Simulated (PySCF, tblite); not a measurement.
# Cl3H9NO2Si3Zn−, a complex of two parts: infrared bands, NMR shifts, interaction energy and core binding energies, part 4 of 4

tblite 0.8.0 and PySCF 2.14.0. Atoms count from 0, parts from 1. Earlier steps stand in the parts before.

### 9 Interaction energy: SCAN-D3(BJ)/6-31+G* Zn:def2-SVP

Job settings and geometry (Å):

```
{"job": {"kind": "inter", "xc": "SCAN", "basis": {"default": "6-31+G*", "Zn": "def2-SVP"}, "disp": "d3bj", "scf": {"conv": 1e-11, "guess": "atom"}}, "charge": -1, "multiplicity": 1, "parts": [{"atoms": "0-14", "charge": 0, "multiplicity": 1}, {"atoms": "15-18", "charge": -1, "multiplicity": 1}]}
O      1.861797    -1.690847     0.476387
Si     1.210197    -0.366165     1.184004
N      0.088331     0.310139     0.038470
Si    -0.275390     1.988348     0.188579
Si    -0.939542    -0.726339    -0.937989
O     -0.374628    -2.220983    -1.077964
H      1.391703    -1.947271    -0.330707
H      2.354437     0.524780     1.358085
H      0.493973    -0.670948     2.418171
H     -1.151686     2.263745     1.335502
H      0.978982     2.720054     0.364799
H     -0.945807     2.406487    -1.045036
H     -2.294534    -0.678954    -0.383105
H     -0.856235    -0.219700    -2.307512
H     -0.415233    -2.889068    -0.348804
Cl    -0.081336    -4.057485     1.201228
Zn     2.173810    -3.547392     1.633798
Cl     2.651442    -2.638434     3.618503
Cl     3.651163    -4.761772     0.509929
```

Method: SCAN-D3(BJ)/6-31+G* Zn:def2-SVP interaction energy, counterpoise and uncorrected, gas phase.

The log of the run:

```text
part 1, own basis, geometry of the cluster
final grid: 117536 points
cycle   1  E = -1078.4341680604  dE =  1.610e+00  |g| = 1.875e+00  |ddm| = 4.611e+00
cycle   2  E = -1075.9655560126  dE =  2.469e+00  |g| = 3.463e+00  |ddm| = 1.186e+01
cycle   3  E = -1079.1267823067  dE = -3.161e+00  |g| = 3.134e-01  |ddm| = 1.117e+01
cycle   4  E = -1079.1409568798  dE = -1.417e-02  |g| = 2.740e-01  |ddm| = 1.386e+00
cycle   5  E = -1079.1563495691  dE = -1.539e-02  |g| = 8.049e-02  |ddm| = 4.206e-01
cycle   6  E = -1079.1577774697  dE = -1.428e-03  |g| = 1.036e-02  |ddm| = 1.488e-01
cycle   7  E = -1079.1578018253  dE = -2.436e-05  |g| = 4.538e-03  |ddm| = 2.501e-02
cycle   8  E = -1079.1578055013  dE = -3.676e-06  |g| = 1.927e-03  |ddm| = 9.580e-03
cycle   9  E = -1079.1578062487  dE = -7.474e-07  |g| = 2.438e-04  |ddm| = 2.688e-03
cycle  10  E = -1079.1578062641  dE = -1.540e-08  |g| = 5.912e-05  |ddm| = 7.016e-04
cycle  11  E = -1079.1578062652  dE = -1.105e-09  |g| = 1.607e-05  |ddm| = 2.279e-04
cycle  12  E = -1079.1578062653  dE = -8.640e-11  |g| = 2.384e-06  |ddm| = 5.927e-05
cycle  13  E = -1079.1578062653  dE = -3.183e-12  |g| = 1.244e-06  |ddm| = 9.080e-06
converged SCF energy = -1079.1578062653

part 2, own basis, geometry of the cluster
final grid: 48280 points
cycle   1  E = -3160.0482486268  dE =  1.391e-01  |g| = 7.519e-01  |ddm| = 2.392e+00
cycle   2  E = -3159.8724074579  dE =  1.758e-01  |g| = 1.190e+00  |ddm| = 2.407e+00
cycle   3  E = -3160.1842232426  dE = -3.118e-01  |g| = 9.353e-02  |ddm| = 1.608e+00
cycle   4  E = -3160.1860878705  dE = -1.865e-03  |g| = 2.222e-02  |ddm| = 1.627e-01
cycle   5  E = -3160.1861883587  dE = -1.005e-04  |g| = 8.574e-03  |ddm| = 3.752e-02
cycle   6  E = -3160.1862125250  dE = -2.417e-05  |g| = 7.805e-04  |ddm| = 1.545e-02
cycle   7  E = -3160.1862126443  dE = -1.193e-07  |g| = 3.715e-04  |ddm| = 1.763e-03
cycle   8  E = -3160.1862126890  dE = -4.474e-08  |g| = 7.429e-05  |ddm| = 6.715e-04
cycle   9  E = -3160.1862126906  dE = -1.605e-09  |g| = 1.146e-05  |ddm| = 1.296e-04
cycle  10  E = -3160.1862126907  dE = -4.547e-11  |g| = 1.824e-06  |ddm| = 2.652e-05
cycle  11  E = -3160.1862126907  dE = -1.455e-11  |g| = 2.866e-07  |ddm| = 2.380e-06
cycle  12  E = -3160.1862126907  dE =  2.092e-11  |g| = 1.071e-07  |ddm| = 7.755e-07
cycle  13  E = -3160.1862126907  dE = -4.547e-12  |g| = 2.725e-08  |ddm| = 1.978e-07
converged SCF energy = -3160.1862126907

part 1, own basis, relaxed alone
final grid: 117536 points
cycle   1  E = -1078.4429951213  dE =  1.595e+00  |g| = 1.875e+00  |ddm| = 4.603e+00
cycle   2  E = -1076.0347245837  dE =  2.408e+00  |g| = 3.440e+00  |ddm| = 1.232e+01
cycle   3  E = -1079.1343180761  dE = -3.100e+00  |g| = 3.071e-01  |ddm| = 1.136e+01
cycle   4  E = -1079.1476714429  dE = -1.335e-02  |g| = 2.708e-01  |ddm| = 1.580e+00
cycle   5  E = -1079.1631319208  dE = -1.546e-02  |g| = 8.230e-02  |ddm| = 5.075e-01
cycle   6  E = -1079.1646473436  dE = -1.515e-03  |g| = 1.073e-02  |ddm| = 1.614e-01
cycle   7  E = -1079.1646767439  dE = -2.940e-05  |g| = 3.114e-03  |ddm| = 2.490e-02
cycle   8  E = -1079.1646783266  dE = -1.583e-06  |g| = 1.816e-03  |ddm| = 1.035e-02
cycle   9  E = -1079.1646789530  dE = -6.264e-07  |g| = 2.604e-04  |ddm| = 3.034e-03
cycle  10  E = -1079.1646789685  dE = -1.549e-08  |g| = 5.561e-05  |ddm| = 6.712e-04
cycle  11  E = -1079.1646789695  dE = -9.504e-10  |g| = 1.008e-05  |ddm| = 2.032e-04
cycle  12  E = -1079.1646789695  dE = -2.774e-11  |g| = 1.890e-06  |ddm| = 3.386e-05
cycle  13  E = -1079.1646789695  dE = -4.775e-12  |g| = 7.529e-07  |ddm| = 7.555e-06
converged SCF energy = -1079.1646789695

part 2, own basis, relaxed alone
final grid: 48280 points
cycle   1  E = -3160.0578886756  dE =  1.526e-01  |g| = 7.506e-01  |ddm| = 2.581e+00
cycle   2  E = -3159.9031470738  dE =  1.547e-01  |g| = 1.167e+00  |ddm| = 2.423e+00
cycle   3  E = -3160.1903852258  dE = -2.872e-01  |g| = 9.462e-02  |ddm| = 1.548e+00
cycle   4  E = -3160.1921935312  dE = -1.808e-03  |g| = 1.877e-02  |ddm| = 1.642e-01
cycle   5  E = -3160.1922612375  dE = -6.771e-05  |g| = 7.848e-03  |ddm| = 3.115e-02
cycle   6  E = -3160.1922812691  dE = -2.003e-05  |g| = 4.769e-04  |ddm| = 1.305e-02
cycle   7  E = -3160.1922813073  dE = -3.816e-08  |g| = 4.979e-05  |ddm| = 8.933e-04
cycle   8  E = -3160.1922813085  dE = -1.163e-09  |g| = 3.325e-06  |ddm| = 1.778e-04
cycle   9  E = -3160.1922813085  dE = -6.366e-12  |g| = 2.491e-06  |ddm| = 8.818e-06
converged SCF energy = -3160.1922813085

cluster
final grid: 165816 points
cycle   1  E = -4238.5628089847  dE =  1.908e+00  |g| = 2.007e+00  |ddm| = 7.137e+00
cycle   2  E = -4235.9034671282  dE =  2.659e+00  |g| = 3.702e+00  |ddm| = 1.368e+01
cycle   3  E = -4239.3346212867  dE = -3.431e+00  |g| = 4.237e-01  |ddm| = 1.269e+01
cycle   4  E = -4239.3720813936  dE = -3.746e-02  |g| = 2.958e-01  |ddm| = 1.995e+00
cycle   5  E = -4239.3911231975  dE = -1.904e-02  |g| = 9.238e-02  |ddm| = 7.288e-01
cycle   6  E = -4239.3925575866  dE = -1.434e-03  |g| = 1.588e-02  |ddm| = 2.120e-01
cycle   7  E = -4239.3926158841  dE = -5.830e-05  |g| = 7.081e-03  |ddm| = 4.860e-02
cycle   8  E = -4239.3926259488  dE = -1.006e-05  |g| = 2.239e-03  |ddm| = 1.543e-02
cycle   9  E = -4239.3926269086  dE = -9.599e-07  |g| = 3.996e-04  |ddm| = 4.229e-03
cycle  10  E = -4239.3926269470  dE = -3.834e-08  |g| = 1.698e-04  |ddm| = 1.449e-03
cycle  11  E = -4239.3926269517  dE = -4.730e-09  |g| = 1.016e-04  |ddm| = 3.776e-04
cycle  12  E = -4239.3926269537  dE = -2.017e-09  |g| = 1.136e-05  |ddm| = 1.382e-04
cycle  13  E = -4239.3926269537  dE = -2.365e-11  |g| = 7.180e-06  |ddm| = 4.358e-05
cycle  14  E = -4239.3926269537  dE = -1.546e-11  |g| = 8.740e-07  |ddm| = 2.015e-05
cycle  15  E = -4239.3926269537  dE = -6.366e-12  |g| = 6.828e-07  |ddm| = 3.090e-06
converged SCF energy = -4239.3926269537

part 1 in the basis of the cluster
final grid: 165816 points
cycle   1  E = -1079.1599416640  dE = -2.181e-03  |g| = 5.641e-03  |ddm| = 1.226e+00
cycle   2  E = -1079.1599450538  dE = -3.390e-06  |g| = 4.760e-03  |ddm| = 3.507e-02
cycle   3  E = -1079.1599482080  dE = -3.154e-06  |g| = 2.671e-03  |ddm| = 1.127e-02
cycle   4  E = -1079.1599495138  dE = -1.306e-06  |g| = 5.699e-04  |ddm| = 3.487e-03
cycle   5  E = -1079.1599495790  dE = -6.520e-08  |g| = 1.802e-04  |ddm| = 1.176e-03
cycle   6  E = -1079.1599495859  dE = -6.909e-09  |g| = 5.312e-05  |ddm| = 3.142e-04
cycle   7  E = -1079.1599495866  dE = -7.142e-10  |g| = 9.386e-06  |ddm| = 1.174e-04
cycle   8  E = -1079.1599495866  dE = -1.387e-11  |g| = 5.101e-06  |ddm| = 1.973e-05
cycle   9  E = -1079.1599495866  dE = -5.457e-12  |g| = 1.572e-06  |ddm| = 7.203e-06
converged SCF energy = -1079.1599495866

part 2 in the basis of the cluster
final grid: 165816 points
cycle   1  E = -3160.1935965978  dE = -7.392e-03  |g| = 2.279e-02  |ddm| = 2.867e+00
cycle   2  E = -3160.1935109813  dE =  8.562e-05  |g| = 3.596e-02  |ddm| = 1.098e-01
cycle   3  E = -3160.1936602747  dE = -1.493e-04  |g| = 2.625e-03  |ddm| = 6.122e-02
cycle   4  E = -3160.1936618720  dE = -1.597e-06  |g| = 7.085e-04  |ddm| = 9.610e-03
cycle   5  E = -3160.1936620349  dE = -1.629e-07  |g| = 1.504e-04  |ddm| = 2.217e-03
cycle   6  E = -3160.1936620419  dE = -7.009e-09  |g| = 3.102e-05  |ddm| = 3.133e-04
cycle   7  E = -3160.1936620421  dE = -2.610e-10  |g| = 1.119e-05  |ddm| = 1.074e-04
cycle   8  E = -3160.1936620422  dE = -4.729e-11  |g| = 2.227e-06  |ddm| = 2.780e-05
cycle   9  E = -3160.1936620422  dE = -3.638e-12  |g| = 4.027e-07  |ddm| = 4.583e-06
converged SCF energy = -3160.1936620422

Interaction energy (kcal/mol)
  counterpoise      -25.895
  uncorrected       -31.948
  dispersion part    -1.412
  deformation         8.110
  binding           -17.785

Decomposition of the uncorrected value (kcal/mol)
  electrostatic     -52.942
  Pauli              51.298
  orbital           -28.892
  dispersion         -1.412

Charge of each part in the cluster: 0.008 -1.008
```

Run time: 2.8 min. Hardware: 1 thread of Arm Neoverse V2, shared host; peak memory 0.97 GiB.

In short: -25.89 kcal/mol with counterpoise, basis-set superposition error 6.05.

### 10 Interaction energy: minimum 2 of the search, PBE0-D3(BJ)/def2-SVPD

Job settings and geometry (Å):

```
{"job": {"kind": "inter", "xc": "PBE0", "basis": "def2-SVPD", "disp": "d3bj"}, "charge": -1, "multiplicity": 1, "parts": [{"atoms": "0-14", "charge": 0, "multiplicity": 1}, {"atoms": "15-18", "charge": -1, "multiplicity": 1}]}
O      0.670520    -1.819279     0.469891
Si     0.573077    -0.269158     0.925566
N     -0.410703     0.658297    -0.175811
Si    -0.830748     2.272214     0.249156
Si    -1.240088    -0.190723    -1.468790
O     -1.882967    -1.570227    -0.930466
H     -0.117048    -2.185090     0.061689
H      1.955284     0.207297     0.829353
H      0.042318    -0.164028     2.284366
H     -2.050739     2.301054     1.095981
H      0.283184     2.839585     1.015110
H     -1.029971     3.044934    -0.975067
H     -2.179921     0.735291    -2.079564
H     -0.234556    -0.675905    -2.417856
H     -2.504951    -1.529099    -0.174331
Cl    -4.966205     1.761750    -0.580899
Zn    -4.200579     1.100946     1.405849
Cl    -4.807532     2.103518     3.306652
Cl    -3.517229    -1.080726     1.530850
```

Method: PBE0-D3(BJ)/def2-SVPD interaction energy, counterpoise and uncorrected, gas phase.

The log of the run:

```text
part 1, own basis, geometry of the cluster
coarse grid: 13688 points
cycle   1  E = -1077.9098270010  dE =  5.754e-01  |g| = 9.613e-01  |ddm| = 4.943e+00
cycle   2  E = -1077.6620997411  dE =  2.477e-01  |g| = 1.466e+00  |ddm| = 2.584e+00
cycle   3  E = -1078.0845487659  dE = -4.224e-01  |g| = 7.538e-02  |ddm| = 1.543e+00
cycle   4  E = -1078.0854968329  dE = -9.481e-04  |g| = 4.318e-02  |ddm| = 1.572e-01
cycle   5  E = -1078.0858497299  dE = -3.529e-04  |g| = 1.322e-02  |ddm| = 5.930e-02
cycle   6  E = -1078.0858909499  dE = -4.122e-05  |g| = 2.093e-03  |ddm| = 2.094e-02
cycle   7  E = -1078.0858919757  dE = -1.026e-06  |g| = 6.667e-04  |ddm| = 4.310e-03
final grid: 117536 points
cycle   8  E = -1078.2261385867  dE = -1.514e-05  |g| = 8.127e-03  |ddm| = 6.931e-02
cycle   9  E = -1078.2261151799  dE =  2.341e-05  |g| = 1.350e-02  |ddm| = 2.142e-02
cycle  10  E = -1078.2261513586  dE = -3.618e-05  |g| = 4.795e-04  |ddm| = 1.360e-02
cycle  11  E = -1078.2261514051  dE = -4.650e-08  |g| = 2.231e-04  |ddm| = 8.803e-04
cycle  12  E = -1078.2261514154  dE = -1.028e-08  |g| = 3.117e-05  |ddm| = 2.709e-04
cycle  13  E = -1078.2261514157  dE = -2.915e-10  |g| = 7.029e-06  |ddm| = 6.916e-05
converged SCF energy = -1078.2261514157

part 2, own basis, geometry of the cluster
coarse grid: 26392 points
cycle   1  E = -3158.8166583093  dE = -4.605e-01  |g| = 6.498e-01  |ddm| = 2.413e+00
cycle   2  E = -3158.7551057672  dE =  6.155e-02  |g| = 9.117e-01  |ddm| = 1.676e+00
cycle   3  E = -3158.9091691928  dE = -1.541e-01  |g| = 6.947e-02  |ddm| = 9.232e-01
cycle   4  E = -3158.9101344442  dE = -9.653e-04  |g| = 1.431e-02  |ddm| = 8.558e-02
cycle   5  E = -3158.9101662905  dE = -3.185e-05  |g| = 3.586e-03  |ddm| = 1.512e-02
cycle   6  E = -3158.9101704170  dE = -4.127e-06  |g| = 4.462e-04  |ddm| = 4.382e-03
final grid: 48280 points
cycle   7  E = -3158.9101435608  dE = -6.642e-08  |g| = 4.071e-04  |ddm| = 1.154e-03
cycle   8  E = -3158.9101435594  dE =  1.347e-09  |g| = 4.024e-04  |ddm| = 8.319e-04
cycle   9  E = -3158.9101436105  dE = -5.113e-08  |g| = 5.016e-05  |ddm| = 4.527e-04
cycle  10  E = -3158.9101436110  dE = -4.184e-10  |g| = 7.737e-06  |ddm| = 4.639e-05
converged SCF energy = -3158.9101436110

part 1, own basis, relaxed alone: E = -1078.2261481126 (as before)

part 2, own basis, relaxed alone: E = -3158.9138213021 (as before)

cluster
final grid: 165816 points
cycle   1  E = -4237.1639103169  dE = -2.378e-02  |g| = 6.817e-02  |ddm| = 2.700e+00
cycle   2  E = -4237.1645551722  dE = -6.449e-04  |g| = 5.857e-02  |ddm| = 2.868e-01
cycle   3  E = -4237.1653498200  dE = -7.946e-04  |g| = 1.596e-02  |ddm| = 9.829e-02
cycle   4  E = -4237.1653950682  dE = -4.525e-05  |g| = 3.307e-03  |ddm| = 2.085e-02
cycle   5  E = -4237.1653976945  dE = -2.626e-06  |g| = 9.954e-04  |ddm| = 6.882e-03
cycle   6  E = -4237.1653979524  dE = -2.578e-07  |g| = 3.060e-04  |ddm| = 2.360e-03
cycle   7  E = -4237.1653979698  dE = -1.745e-08  |g| = 1.080e-04  |ddm| = 5.139e-04
cycle   8  E = -4237.1653979723  dE = -2.473e-09  |g| = 1.932e-05  |ddm| = 1.625e-04
cycle   9  E = -4237.1653979724  dE = -7.549e-11  |g| = 8.294e-06  |ddm| = 5.123e-05
converged SCF energy = -4237.1653979724

part 1 in the basis of the cluster
final grid: 165816 points
cycle   1  E = -1078.2270687306  dE = -9.170e-04  |g| = 1.449e-03  |ddm| = 1.011e+00
cycle   2  E = -1078.2270699171  dE = -1.186e-06  |g| = 2.346e-04  |ddm| = 3.488e-02
cycle   3  E = -1078.2270699157  dE =  1.372e-09  |g| = 2.883e-04  |ddm| = 1.940e-03
cycle   4  E = -1078.2270699350  dE = -1.929e-08  |g| = 5.871e-05  |ddm| = 4.598e-04
cycle   5  E = -1078.2270699358  dE = -7.590e-10  |g| = 1.425e-05  |ddm| = 9.456e-05
converged SCF energy = -1078.2270699358

part 2 in the basis of the cluster
final grid: 165816 points
cycle   1  E = -3158.9151632768  dE = -5.023e-03  |g| = 7.630e-03  |ddm| = 2.154e+00
cycle   2  E = -3158.9151739145  dE = -1.064e-05  |g| = 6.158e-03  |ddm| = 1.050e-01
cycle   3  E = -3158.9151784338  dE = -4.519e-06  |g| = 2.159e-03  |ddm| = 8.397e-03
cycle   4  E = -3158.9151788810  dE = -4.472e-07  |g| = 5.963e-04  |ddm| = 4.750e-03
cycle   5  E = -3158.9151789750  dE = -9.398e-08  |g| = 7.783e-05  |ddm| = 9.834e-04
cycle   6  E = -3158.9151789764  dE = -1.446e-09  |g| = 1.887e-05  |ddm| = 1.659e-04
cycle   7  E = -3158.9151789765  dE = -9.686e-11  |g| = 3.420e-06  |ddm| = 4.042e-05
converged SCF energy = -3158.9151789765

Interaction energy (kcal/mol)
  counterpoise      -19.387
  uncorrected       -23.125
  dispersion part    -4.861
  deformation         2.223
  binding           -17.164

Decomposition of the uncorrected value (kcal/mol)
  electrostatic     -22.603
  Pauli              20.195
  orbital           -15.856
  dispersion         -4.861

Charge of each part in the cluster: -0.039 -0.961
```

Wall time 2.1 min (1 thread of Arm Neoverse V2, shared host); peak memory 0.9 GiB.

In short: -19.39 kcal/mol with counterpoise, basis-set superposition error 3.74.

### 11 Side by side

Energies in kcal/mol, with wall time:

```
                                           run  counterpoise   BSSE  electrostatic  Pauli  orbital  dispersion     time
                         PBE0-D3(BJ)/def2-SVPD        -25.11   5.25         -50.46  53.81   -28.90       -4.82  2.4 min
                        TPSSh-D3(BJ)/def2-SVPD        -25.11   5.49         -50.65  56.55   -30.02       -6.48    4 min
                                    PBE/6-31G*        -16.98  10.45         -47.75  54.70   -34.38           –     60 s
               SCAN-D3(BJ)/6-31+G* Zn:def2-SVP        -25.89   6.05         -52.94  51.30   -28.89       -1.41  2.8 min
minimum 2 of the search, PBE0-D3(BJ)/def2-SVPD        -19.39   3.74         -22.60  20.19   -15.86       -4.86  2.1 min
```

### 12 Summary of results

The summary covers parts 1 to 4.

| quantity | value |
| --- | --- |
| binding energy (GFN2-xTB) | -23.71 kcal/mol (rough: tight binding is poor for bare ions) |
| strongest single infrared mode (GFN2-xTB) | 2870 cm⁻¹ |
| ¹H shifts against TMS (PBE0/pcSseg-1) | 8.98, 5.86, 5.31, 5.04, 4.82, 4.49, 4.45, 4.44, 4.34 ppm |
| ¹⁷O shifts against H2O (PBE0/pcSseg-1) | 82.6, 61.8 ppm |
| ²⁹Si shifts against TMS (PBE0/pcSseg-1) | -20.6, -35.5, -69.9 ppm |
| ¹⁵N shifts against NH3 (PBE0/pcSseg-1) | 32.2 ppm |
| ³⁵Cl shifts against HCl (PBE0/pcSseg-1) | -57, -106, -121 ppm |
| shieldings of Zn (PBE0/pcSseg-1) | Zn16 1628.6 ppm |
| largest proton shift on binding | H14, +5.69 ppm |
| interaction energy, counterpoise (PBE0-D3(BJ)/def2-SVPD) | -25.11 kcal/mol |
| superposition error | 5.25 kcal/mol |
| binding energy (with deformation) | -17.04 kcal/mol |
| ΔG of binding, 298 K, 1 atm (xTB thermal terms) | -3.2 kcal/mol |
| O1s binding energies, SCAN/pcX-2 (standing for 1 of 2 atoms) | O5 535.35 eV |
| Cl2p binding energies, SCAN/pcX-2 (standing for 1 of 3 atoms) | Cl15 201.38 eV |
| range of the interaction energy over the runs of this table | -25.89 to -16.98 kcal/mol |

**Reading.** At its xTB geometry the search ends with the contact H14···Cl15 (hydrogen bond, 1.97 Å); 4 starts can't prove it the lowest minimum. Further contacts there: Zn16···O0 (coordination, 2.21 Å). No mode is imaginary at GFN2-xTB; the softest lies at 24 cm⁻¹. At PBE0/pcSseg-1: Shielding is most anisotropic at Zn16 (span 496 ppm, paramagnetic term -893 ppm). On binding (GIAO PBE0/pcSseg-1 NMR shielding, non-relativistic, gas phase), H14 moves most among the protons, 5.69 ppm downfield. The attractive terms split as electrostatic 60 %, orbital 34 %, dispersion 6 %, against 53.81 kcal/mol of Pauli repulsion. The terms sum to the uncorrected energy, so the orbital term holds the superposition error. With harmonic xTB thermal terms the free energy of binding in the gas phase is about -3.2 kcal/mol; soft modes make that rough. The geometry is that of tight binding, not a minimum at this level, so the binding values are rough. The interaction energy runs from -25.89 (SCAN-D3(BJ)/6-31+G* Zn:def2-SVP) to -16.98 kcal/mol (PBE/6-31G*). Some runs hold a dispersion term and some don't. Tight-binding geometries are rough for metal atoms; that holds for every run here that uses one unrelaxed.
